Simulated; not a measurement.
# Alloy of GaAs and InAs (51 of 64 Ga sites exchanged), 128 atoms, part 4 of 4

unnamed code, PAW. The steps go on from the part before.

### 5 HSE06 on the same atoms

File in.yaml:

```yaml
crystal:
  lattice:
    - [0.000000, 11.997005, 11.997005]
    - [11.997005, 0.000000, 11.997005]
    - [11.997005, 11.997005, 0.000000]
  atoms:
    - { symbol: In, position: [0.002249, 0.000315, 0.997292] }
    - { symbol: In, position: [0.498038, 0.002527, 0.999629] }
    - { symbol: In, position: [0.002482, 0.497864, 0.002240] }
    - { symbol: In, position: [0.249728, 0.252006, 0.243594] }
    - { symbol: In, position: [0.497690, 0.497318, 0.000206] }
    - { symbol: In, position: [0.752515, 0.248555, 0.251687] }
    - { symbol: In, position: [0.998328, 0.504304, 0.500216] }
    - { symbol: In, position: [0.248280, 0.752523, 0.250018] }
    - { symbol: In, position: [0.249642, 0.248271, 0.754331] }
    - { symbol: In, position: [0.500364, 0.499541, 0.500772] }
    - { symbol: In, position: [0.750739, 0.750221, 0.249322] }
    - { symbol: In, position: [0.247474, 0.750272, 0.752561] }
    - { symbol: In, position: [0.752739, 0.752697, 0.745092] }
    - { symbol: In, position: [0.000653, 0.000295, 0.253956] }
    - { symbol: In, position: [0.499559, 0.003081, 0.249609] }
    - { symbol: In, position: [0.748020, 0.249648, 0.998095] }
    - { symbol: In, position: [0.002542, 0.496944, 0.247899] }
    - { symbol: In, position: [0.250720, 0.749330, 0.000630] }
    - { symbol: In, position: [0.252468, 0.247508, 0.500455] }
    - { symbol: In, position: [0.499965, 0.500044, 0.249484] }
    - { symbol: In, position: [0.499830, 0.999940, 0.747862] }
    - { symbol: In, position: [0.754473, 0.245671, 0.500077] }
    - { symbol: In, position: [0.999900, 0.502326, 0.748007] }
    - { symbol: In, position: [0.245099, 0.752746, 0.500033] }
    - { symbol: In, position: [0.500119, 0.495314, 0.754971] }
    - { symbol: In, position: [0.004301, 0.248380, 0.001860] }
    - { symbol: In, position: [0.246432, 0.004276, 0.247963] }
    - { symbol: In, position: [0.748670, 0.998135, 0.255949] }
    - { symbol: In, position: [0.000058, 0.749915, 0.997950] }
    - { symbol: In, position: [0.997604, 0.245723, 0.502547] }
    - { symbol: In, position: [0.250271, 0.499743, 0.247446] }
    - { symbol: In, position: [0.499603, 0.752523, 0.000773] }
    - { symbol: In, position: [0.250155, 0.000360, 0.749522] }
    - { symbol: In, position: [0.502285, 0.245706, 0.500412] }
    - { symbol: In, position: [0.752943, 0.499580, 0.248194] }
    - { symbol: In, position: [0.753841, 0.000058, 0.748121] }
    - { symbol: In, position: [0.249762, 0.498032, 0.754744] }
    - { symbol: In, position: [0.502286, 0.752203, 0.500752] }
    - { symbol: In, position: [0.750200, 0.499986, 0.747994] }
    - { symbol: In, position: [0.749970, 0.001943, 0.996541] }
    - { symbol: In, position: [0.247607, 0.000120, 0.503201] }
    - { symbol: In, position: [0.499997, 0.248123, 0.249488] }
    - { symbol: In, position: [0.750196, 0.501715, 0.000528] }
    - { symbol: In, position: [0.998307, 0.750356, 0.253958] }
    - { symbol: In, position: [0.998256, 0.247567, 0.749236] }
    - { symbol: In, position: [0.247791, 0.502715, 0.500198] }
    - { symbol: In, position: [0.502544, 0.749888, 0.248100] }
    - { symbol: In, position: [0.499823, 0.250086, 0.754256] }
    - { symbol: In, position: [0.749992, 0.500280, 0.503099] }
    - { symbol: In, position: [0.997861, 0.754371, 0.747918] }
    - { symbol: In, position: [0.502703, 0.752288, 0.745646] }
    - { symbol: Ga, position: [0.996427, 0.999636, 0.499603] }
    - { symbol: Ga, position: [0.505275, 0.997849, 0.499634] }
    - { symbol: Ga, position: [0.750054, 0.247487, 0.751982] }
    - { symbol: Ga, position: [0.249661, 0.249020, 0.002541] }
    - { symbol: Ga, position: [0.997359, 0.002294, 0.746546] }
    - { symbol: Ga, position: [0.750308, 0.750132, 0.999598] }
    - { symbol: Ga, position: [0.750281, 0.754216, 0.499487] }
    - { symbol: Ga, position: [0.498292, 0.250823, 0.997639] }
    - { symbol: Ga, position: [0.995516, 0.755085, 0.499251] }
    - { symbol: Ga, position: [0.249160, 0.002239, 0.000260] }
    - { symbol: Ga, position: [0.002407, 0.247476, 0.250574] }
    - { symbol: Ga, position: [0.252256, 0.495146, 0.998971] }
    - { symbol: Ga, position: [0.752004, 0.996145, 0.499261] }
    - { symbol: As, position: [0.070647, 0.058196, 0.061975] }
    - { symbol: As, position: [0.558737, 0.072488, 0.059323] }
    - { symbol: As, position: [0.073832, 0.559254, 0.058259] }
    - { symbol: As, position: [0.055455, 0.054618, 0.567392] }
    - { symbol: As, position: [0.311371, 0.311563, 0.311621] }
    - { symbol: As, position: [0.560472, 0.562841, 0.061331] }
    - { symbol: As, position: [0.570533, 0.054776, 0.556820] }
    - { symbol: As, position: [0.823862, 0.309751, 0.308816] }
    - { symbol: As, position: [0.057963, 0.575853, 0.558867] }
    - { symbol: As, position: [0.313084, 0.814897, 0.310712] }
    - { symbol: As, position: [0.309238, 0.308762, 0.823940] }
    - { symbol: As, position: [0.561038, 0.562735, 0.565469] }
    - { symbol: As, position: [0.809411, 0.809138, 0.321411] }
    - { symbol: As, position: [0.808828, 0.310033, 0.808093] }
    - { symbol: As, position: [0.314028, 0.812189, 0.811998] }
    - { symbol: As, position: [0.808950, 0.810519, 0.821132] }
    - { symbol: As, position: [0.056478, 0.068748, 0.320128] }
    - { symbol: As, position: [0.316604, 0.313792, 0.051829] }
    - { symbol: As, position: [0.559700, 0.059411, 0.322136] }
    - { symbol: As, position: [0.813703, 0.311275, 0.061905] }
    - { symbol: As, position: [0.062303, 0.561633, 0.312042] }
    - { symbol: As, position: [0.309228, 0.822759, 0.060132] }
    - { symbol: As, position: [0.060155, 0.058295, 0.806367] }
    - { symbol: As, position: [0.312487, 0.312275, 0.564651] }
    - { symbol: As, position: [0.564070, 0.561047, 0.312377] }
    - { symbol: As, position: [0.809276, 0.810399, 0.058649] }
    - { symbol: As, position: [0.564421, 0.061980, 0.810373] }
    - { symbol: As, position: [0.807641, 0.309710, 0.573360] }
    - { symbol: As, position: [0.061618, 0.564304, 0.812788] }
    - { symbol: As, position: [0.312631, 0.811112, 0.563631] }
    - { symbol: As, position: [0.562349, 0.563690, 0.811874] }
    - { symbol: As, position: [0.815298, 0.815936, 0.553647] }
    - { symbol: As, position: [0.069345, 0.305980, 0.070451] }
    - { symbol: As, position: [0.310766, 0.063407, 0.313049] }
    - { symbol: As, position: [0.557924, 0.307416, 0.059682] }
    - { symbol: As, position: [0.810964, 0.059535, 0.321240] }
    - { symbol: As, position: [0.061185, 0.811762, 0.064503] }
    - { symbol: As, position: [0.062508, 0.313310, 0.560343] }
    - { symbol: As, position: [0.311735, 0.563583, 0.310732] }
    - { symbol: As, position: [0.571621, 0.811972, 0.058913] }
    - { symbol: As, position: [0.309292, 0.058949, 0.821587] }
    - { symbol: As, position: [0.563867, 0.309972, 0.563974] }
    - { symbol: As, position: [0.813866, 0.561263, 0.313510] }
    - { symbol: As, position: [0.818357, 0.068709, 0.805825] }
    - { symbol: As, position: [0.053552, 0.819703, 0.556123] }
    - { symbol: As, position: [0.309908, 0.559695, 0.821747] }
    - { symbol: As, position: [0.570885, 0.819155, 0.555949] }
    - { symbol: As, position: [0.811698, 0.563242, 0.811676] }
    - { symbol: As, position: [0.306230, 0.068534, 0.056957] }
    - { symbol: As, position: [0.812592, 0.060284, 0.065655] }
    - { symbol: As, position: [0.059318, 0.307207, 0.311137] }
    - { symbol: As, position: [0.308546, 0.558637, 0.058293] }
    - { symbol: As, position: [0.324892, 0.057496, 0.560076] }
    - { symbol: As, position: [0.563586, 0.311803, 0.311440] }
    - { symbol: As, position: [0.811991, 0.571297, 0.059012] }
    - { symbol: As, position: [0.816784, 0.054130, 0.557134] }
    - { symbol: As, position: [0.059383, 0.810970, 0.321780] }
    - { symbol: As, position: [0.060581, 0.312563, 0.812113] }
    - { symbol: As, position: [0.311162, 0.562944, 0.565183] }
    - { symbol: As, position: [0.562433, 0.814160, 0.311884] }
    - { symbol: As, position: [0.570095, 0.304847, 0.819121] }
    - { symbol: As, position: [0.808598, 0.575161, 0.559245] }
    - { symbol: As, position: [0.057745, 0.823696, 0.808301] }
    - { symbol: As, position: [0.564073, 0.812045, 0.812122] }
kpoints:
  mp_grid: { grid: [1, 1, 1] }
hamiltonian:
  xc: hse06
scf:
  occupations: { method: fermi_dirac, width: 0.01 }
output:
  forces: true
  eigenvalues: true
  populations: true
  eigenstates: { kpoints: [[0, 0, 0]], e_range: [-6.0, 6.0], localisation: true }
```

Started as:

```
$ dft run in.yaml --threads 32 --pin off --max-ram 171000MiB --runs-dir r --events-out ev --progress --plain --backend cuda --devices 0,
```

Output:

```text
Pseudopotentials: kind: paw
Functional definition: HSE06
  parameter a = 0.25
  parameter omega = 0.11/bohr
  exchange = pbe_x - a*pbe_x_sr(omega) + a*exact_x_sr(omega)
  correlation = pbe_c
Crystal: 128 atoms, lattice volume = 3453.413 Å³
Basis set: ecut = 420 eV, 67337 PW (Γ), exchange–correlation on 240×240×240 points (8 copies of the dense FFT grid, shifted against one another)
Bands: 1076, of which v1, the nominal top of the filled ones, is band 896 counted from 1 (895 counted from 0)
Symmetry: 1 space group operations
Space group: P1 (ITA 1), of the structure as read, at distance tolerance 1.5e-4 Å
k-points: 1
Non-local potential: In, projectors of the file, l = 0: 2, l = 1: 2, l = 2: 2, l = 3: 2
Non-local potential: Ga, projectors of the file, l = 0: 2, l = 1: 2, l = 2: 3, l = 3: 1
Non-local potential: As, projectors of the file, l = 0: 2, l = 1: 2, l = 2: 3, l = 3: 1
PAW form: soft (Blöchl's): semilocal exchange-correlation on the pseudo side does not see the compensation charge
PAW frozen core: In, regenerated for the run's functional, and the local potential with it (the file was generated under x = pbe(κ = 0.804, μ = 0.2195149727645171), c = pbe(β = 0.06672455060314922))
PAW frozen core: Ga, regenerated for the run's functional, and the local potential with it (the file was generated under x = pbe(κ = 0.804, μ = 0.2195149727645171), c = pbe(β = 0.06672455060314922))
PAW frozen core: As, regenerated for the run's functional, and the local potential with it (the file was generated under x = pbe(κ = 0.804, μ = 0.2195149727645171), c = pbe(β = 0.06672455060314922))
PAW one-centre angular grid: In, 590 points (default); XC on 64 Gauss nodes
PAW one-centre angular grid: Ga, 590 points (default); XC on 64 Gauss nodes
PAW one-centre angular grid: As, 590 points (default); XC on 64 Gauss nodes
Initial density: superposition of atomic densities (neutral atoms: chi_scale 0, normalization atom), corrected by the library's trained network
Initial wavefunctions: pseudopotential atomic-orbital guess
Functional: x = pbe(κ = 0.804, μ = 0.2195149727645171), c = pbe(β = 0.06672455060314922), warm-up for x = pbe(κ = 0.804, μ = 0.2195149727645171) + 0.25 (exact − pbe) at short range (hse, ω = 0.20786987370883472 Å⁻¹), c = pbe(β = 0.06672455060314922); HSE06 as pw.x's `hse` composes it (authors' and Libxc's form: `xc: wpbeh`)
SCF iter   1: F=—  HF=-645484.352413 eV  |F-HF|=—  |Δ(HF+E_count)|=         —  Δρ=1.29e-3  dr2=9.14e-2  ethr=1.77e-3  ⟨swp⟩=7.0  Hψ=4369  notcnv=0
preconditioner: auto → none  [insulator: Δε(μ)=0.813 eV  Ē_g=13.956 eV  σ=0.010 eV  W_gap=0.57  n_scr=868 (ndim 8)  ℏωp=21.4 eV  f_vac=0.104  D(μ)=128.71/eV (n_scr^D=964)]
SCF iter   2: F=—  HF=-645484.353011 eV  |F-HF|=—  |Δ(HF+E_count)|=   5.98e-4  Δρ=4.09e-4  dr2=2.37e-2  ethr=5.10e-6  ⟨swp⟩=15.0  Hψ=4504  notcnv=0  defer=13
SCF iter   3: F=—  HF=-645484.353816 eV  |F-HF|=—  |Δ(HF+E_count)|=   8.05e-4  Δρ=2.86e-4  dr2=3.66e-2  ethr=1.32e-6  ⟨swp⟩=11.0  Hψ=3068  notcnv=0  defer=43
iter 4 solved again at ethr=1.22e-7 eV; its pass at ethr=1.32e-6 eV (dr2=2.19e-3 eV) is discarded
SCF iter   4: F=—  HF=-645484.349779 eV  |F-HF|=—  |Δ(HF+E_count)|=   4.04e-3  Δρ=1.57e-4  dr2=2.00e-3  ethr=1.22e-7  ⟨swp⟩=5.0  Hψ=4934  notcnv=0
eigensolver tolerance schedule: the retry pair's looser diagonalisation over-reported the residual by 0.09 of it (diagonalisation noise at 0.10 of the residual, at the tolerance the schedule requests for it); recorded, not acted on — ethr = c·dr2/N_el stays at c = 1.0e-1
SCF iter   5: F=—  HF=-645484.350614 eV  |F-HF|=—  |Δ(HF+E_count)|=   8.35e-4  Δρ=7.53e-5  dr2=7.51e-4  ethr=1.11e-7  ⟨swp⟩=6.0  Hψ=2362  notcnv=0
SCF iter   6: F=—  HF=-645484.350728 eV  |F-HF|=—  |Δ(HF+E_count)|=   1.13e-4  Δρ=3.16e-5  dr2=1.15e-4  ethr=4.19e-8  ⟨swp⟩=7.0  Hψ=2447  notcnv=0  defer=16
SCF iter   7: F=—  HF=-645484.350758 eV  |F-HF|=—  |Δ(HF+E_count)|=   2.99e-5  Δρ=1.98e-5  dr2=2.41e-5  ethr=6.44e-9  ⟨swp⟩=6.0  Hψ=2402  notcnv=0
SCF iter   8: F=—  HF=-645484.350771 eV  |F-HF|=—  |Δ(HF+E_count)|=   1.34e-5  Δρ=1.14e-5  dr2=7.19e-6  ethr=1.34e-9  ⟨swp⟩=4.0  Hψ=2234  notcnv=0
SCF iter   9: F=—  HF=-645484.350777 eV  |F-HF|=—  |Δ(HF+E_count)|=   5.93e-6  Δρ=6.22e-6  dr2=4.01e-6  ethr=4.01e-10  ⟨swp⟩=5.0  Hψ=2266  notcnv=0
[... 7 lines left out ...]
SCF 1 converged in 16 iterations: F = -645484.350779 eV  dr2 = 5.40e-10
the semilocal start has a gap of 0.003 eV: under exact exchange another state, often on complex orbitals, can lie lower than the one that it leads to. A single point with scf.lower_state_search: full and scf.eigensolver.gamma_real: false can look for it
Initial density: handed on by an earlier stage of this run
Initial wavefunctions: those handed on with the density
Functional: x = pbe(κ = 0.804, μ = 0.2195149727645171) + 0.25 (exact − pbe) at short range (hse, ω = 0.20786987370883472 Å⁻¹), c = pbe(β = 0.06672455060314922); HSE06 as pw.x's `hse` composes it (authors' and Libxc's form: `xc: wpbeh`)
Exchange kernel: α = 0.2500, screened, ω = 0.2079 Å⁻¹, Wigner–Seitz truncation, v(0) = 1033.9764 eV·Å³, q-mesh 1×1×1, nearest image of the exchange supercell L = 16.97 Å, pair-density grid 64×64×64, without the augmentation charges, whose exchange is taken in its separable form (sized by the pseudopotential files, 96×96×96 at the most), smooth part of the exact exchange by density-matrix convoluti [...]
Frozen-core exchange: fock
[... 1 line left out ...]
preconditioner: auto → none  [insulator: Δε(μ)=0.400 eV  Ē_g=16.029 eV  σ=0.010 eV  W_gap=1.00  n_scr=868 (ndim 8)  ℏωp=21.4 eV  f_vac=0.102  D(μ)=0.00/eV (n_scr^D=0)]
hybrid outer 1: dexx = +8.495e-1 eV, tail = 3.35e-3 eV
[... 1 line left out ...]
preconditioner: auto → none  [insulator: Δε(μ)=0.568 eV  Ē_g=15.993 eV  σ=0.010 eV  W_gap=1.00  n_scr=868 (ndim 8)  ℏωp=21.4 eV  f_vac=0.104  D(μ)=0.00/eV (n_scr^D=0)]
[... 6 lines left out ...]
SCF iter   8: F=—  HF=-645774.268635 eV  |F-HF|=—  |Δ(HF+E_count)|=   1.13e-6  Δρ=3.97e-6  dr2=5.39e-6  ethr=2.15e-10  ⟨swp⟩=4.0  Hψ=2137  notcnv=0
SCF iter   9: F=—  HF=-645774.268635 eV  |F-HF|=—  |Δ(HF+E_count)|=   2.58e-7  Δρ=1.63e-6  dr2=4.16e-6  ethr=7.07e-11  ⟨swp⟩=3.0  Hψ=2288  notcnv=0
SCF iter  10: F=—  HF=-645774.268664 eV  |F-HF|=—  |Δ(HF+E_count)|=   2.85e-5  Δρ=5.58e-6  dr2=1.47e-6  ethr=7.53e-12 (applied; sched 5.69e-12)  ⟨swp⟩=7.0  Hψ=4511  notcnv=0  defer=11
SCF iter  11: F=—  HF=-645774.268663 eV  |F-HF|=—  |Δ(HF+E_count)|=   4.64e-7  Δρ=1.11e-6  dr2=1.59e-7  ethr=8.73e-12 (applied; sched 5.69e-12)  ⟨swp⟩=4.0  Hψ=2695  notcnv=0
SCF iter  12: F=—  HF=-645774.268663 eV  |F-HF|=—  |Δ(HF+E_count)|=   8.61e-9  Δρ=4.19e-7  dr2=1.24e-7  ethr=7.48e-12 (applied; sched 2.86e-12)  ⟨swp⟩=3.0  Hψ=1976  notcnv=0
Mixer restart at iter 12: flushing history
SCF iter  13: F=—  HF=-645774.268664 eV  |F-HF|=—  |Δ(HF+E_count)|=   6.43e-7  Δρ=9.76e-7  dr2=3.93e-8  ethr=8.30e-12 (applied; sched 1.17e-12)  ⟨swp⟩=9.0  Hψ=2935  notcnv=0  defer=30
SCF iter  14: F=—  HF=-645774.268664 eV  |F-HF|=—  |Δ(HF+E_count)|=   1.53e-8  Δρ=6.59e-7  dr2=1.44e-8  ethr=8.46e-12 (applied; sched 1.17e-12)  ⟨swp⟩=5.0  Hψ=2168  notcnv=0  defer=46
SCF iter  15: F=—  HF=-645774.268664 eV  |F-HF|=—  |Δ(HF+E_count)|=   1.05e-9  Δρ=2.46e-7  dr2=1.76e-8  ethr=7.54e-12 (applied; sched 1.00e-12)  ⟨swp⟩=11.0  Hψ=2010  notcnv=0
SCF iter  16: F=-645774.268664 eV  HF=-645774.268664 eV  |F-HF|=1.16e-10  |Δ(HF+E_count)|=   3.96e-9  Δρ=1.00e-7  dr2=5.79e-10  ethr=7.50e-12 (applied; sched 1.00e-12)  ⟨swp⟩=4.0  Hψ=1983  notcnv=0
SCF 3 converged in 16 iterations: F = -645774.268664 eV  dr2 = 5.79e-10
  Residual-converged pass: ⟨swp⟩=4.0  Hψ=2952  notcnv=0  max |occ|·‖R‖ = 2.2e-7 eV (tolerance 2.7e-7 eV)  dr2=9.60e-10  dr2_onsite=6.58e-11  max |Δocc| = 8.2e-22
[... from here the SCF cycle lines were not kept, up to the last twenty ...]
hybrid outer 2: dexx = +5.970e-5 eV, tail = 7.24e-7 eV, Δε = 3.42e-3 eV (about 8.69e-5 eV left of the loop's levels), ΔF = 2.24e-3 eV/Å (tail 6.17e-4)
NSCF: frozen V_eff on 1 k-points
hybrid SCF converged: 2 outer / 27 inner (+16 warm-up), last move |dexx| = 5.97e-5 eV, tail = 7.24e-7 eV
Stability not checked: this state was not tested for a lower state beside it, because the functional holds exact exchange (a hybrid, or Hartree-Fock), whose exchange loop this test does not read (fock_operator; see scf.lower_state_search)
Free energy (F): -645774.268665 eV
Harris-Foulkes:  -645774.268665 eV  (|F-HF|=1.16e-10)
Internal energy: -645774.268665 eV  (E = F + TS)
E sigma→0 (E₀):  -645774.268665 eV
Fermi energy:    7.648101 eV
--- Per-component energies (eV) ---
  E_band       = -24548.303985
  E_kinetic    = 20492.424972
  E_local      = -220644.087923  (includes V_loc(G=0)·N_el)
  E_nonlocal   = -18648.590555
  E_hartree    = 107918.088293
  E_xc         = -13508.215812
  E_vxc        = -8695.982770  (∫ρ·V_xc dr)
  E_exx        = -6195.305107  (= α·E_x^exact, valence–valence)
  E_paw        = -352797.841895  (= ΣΔE_a)
  E_vpaw       = -497.651202  (= ΣTr[D̂ρ^β])
  E_aug_tail   = 0.000419  (compensation charges beyond the density's cutoff)
  E_ewald      = -162369.617311
  E_core_change = -21.123745  (= ΣΔE_core)
  E_smearing   = -0.000000  (= −TS)
  E_closure    = -0.000001  (closes the sum)
  Σ components = -645774.268665   (vs F -645774.268665, Δ=0.00e0)
--- Forces (eV/Å), atoms counted from 1 ---
  atom   1  In    -0.02302723    -0.00201905    -0.02501651
  atom   2  In    -0.00757063    -0.02505823     0.01621765
[... 75 atoms left out ...]
  atom  78  As     0.03797156     0.04320902     0.04380029
[... 8 atoms left out ...]
  atom  87  As     0.04189039     0.04227770     0.06391189
[... 2 atoms left out ...]
  atom  90  As     0.04291560     0.04901099     0.04946821
[... 8 atoms left out ...]
  atom  99  As     0.06478438     0.04694886     0.04285572
[... 9 atoms left out ...]
  atom 109  As     0.04981519     0.02150272     0.04090218
[... 5 atoms left out ...]
  atom 115  As     0.04403260     0.02553833     0.05252712
  atom 116  As     0.03599040     0.06365420     0.03651630
[... 3 atoms left out ...]
  atom 120  As     0.03693778     0.04808719     0.03406825
[... 8 atoms left out ...]
  max |Σ_I F_I| component: 1.50e-4 eV/Å
--- Band table (eV) ---
  k-point 0: bands = [... 884 lower levels ..., "6.7463", "6.7593", "6.7792", "6.7860", "6.7975", "6.8040", "6.8232", "6.8410", "6.8609", "7.3498", "7.3554", "7.3601", "7.9293", "8.9019", "8.9237", "8.9466", "9.0088", "9.1339", "9.2494", "9.2789", "9.2938", "9.3206", "9.3360", "9.3991", ... 168 higher levels ...]
--- Löwdin populations: 128 sites ---
  site symbol       q [e]
     0     In     12.6421
     1     In     12.6433
[... 126 atoms left out ...]
  spilling = 0.001372 (of n_electrons = 1792.000000)
```

Wall time 3.4 min (1 × NVIDIA GB300 Max-Q with 32 threads of Arm Neoverse-V2, shared host); peak host memory 18 GiB.

The semilocal start had a very small gap; under exact exchange a lower state may exist.

Top filled level 7.360 eV, lowest empty level 7.929 eV: 0.57 eV apart at the Γ point alone.

Frontier states and how far they spread:

```csv
level (eV),spin,filling,atoms sharing it,main element,its share,largest atom
-0.56,both,2.00,73.0,As,0.74,–
-0.54,both,2.00,69.5,As,0.74,–
-0.52,both,2.00,73.3,As,0.75,–
-0.50,both,2.00,54.9,As,0.75,–
-0.01,both,2.00,93.2,As,0.78,–
0.00,both,2.00,93.8,As,0.79,–
0.00,both,2.00,92.8,As,0.79,–
0.57,both,0.00,120.4,In,0.46,–
```

Forces by HSE06 reach 0.09 eV/Å at most on these atoms (on As99).

### 6 Outcome

The summary covers parts 1 to 4. Changes of volume or cell count from the first structure of part 1.

| level | time | k points | top filled to lowest empty (eV) |
| --- | --- | --- | --- |
| PBEsol, relaxation | 19 s (GPU) | (½, ½, ½) | 1.02 |
| PBE | 11 s (GPU) | Γ | none |
| r²SCAN | 16 s (GPU) | Γ | 0.21 |
| HSE06 | 3.4 min (GPU) | Γ | 0.57 |

```
     quantity                                                                         value
   relaxation                                              5 recorded steps, 3.64 eV gained
largest shift                                               0.21 Å (As120 and others alike)
 relaxed cell  a = 16.966 Å, b = 16.966 Å, c = 16.966 Å, α = 60.00°, β = 60.00°, γ = 60.00°
   mean bonds                                                    As–Ga 2.484, As–In 2.628 Å
```

The relaxation lowers the energy by 3.64 eV; the largest shift is 0.21 Å (As120 and others alike), while the volume changes by -0.2 %. The mean lengths of the listed bonds run from As–Ga 2.48 Å to As–In 2.63 Å. At the same k points, r²SCAN gives a spacing 0.36 eV smaller than the 0.57 eV of HSE06. Rows on different k points differ by sampling as well as by level. Exact exchange costs time: HSE06 ran about 19 times as long as PBE on the same kind of device. PBE leaves levels partly filled (a spacing under the smearing width does that too), while HSE06 opens a spacing of 0.57 eV. Spin–orbit coupling is left out, which matters for the band edges of the heavier elements here. With one k point the spacing samples only the states that fold onto it, so it can exceed the gap over the zone.
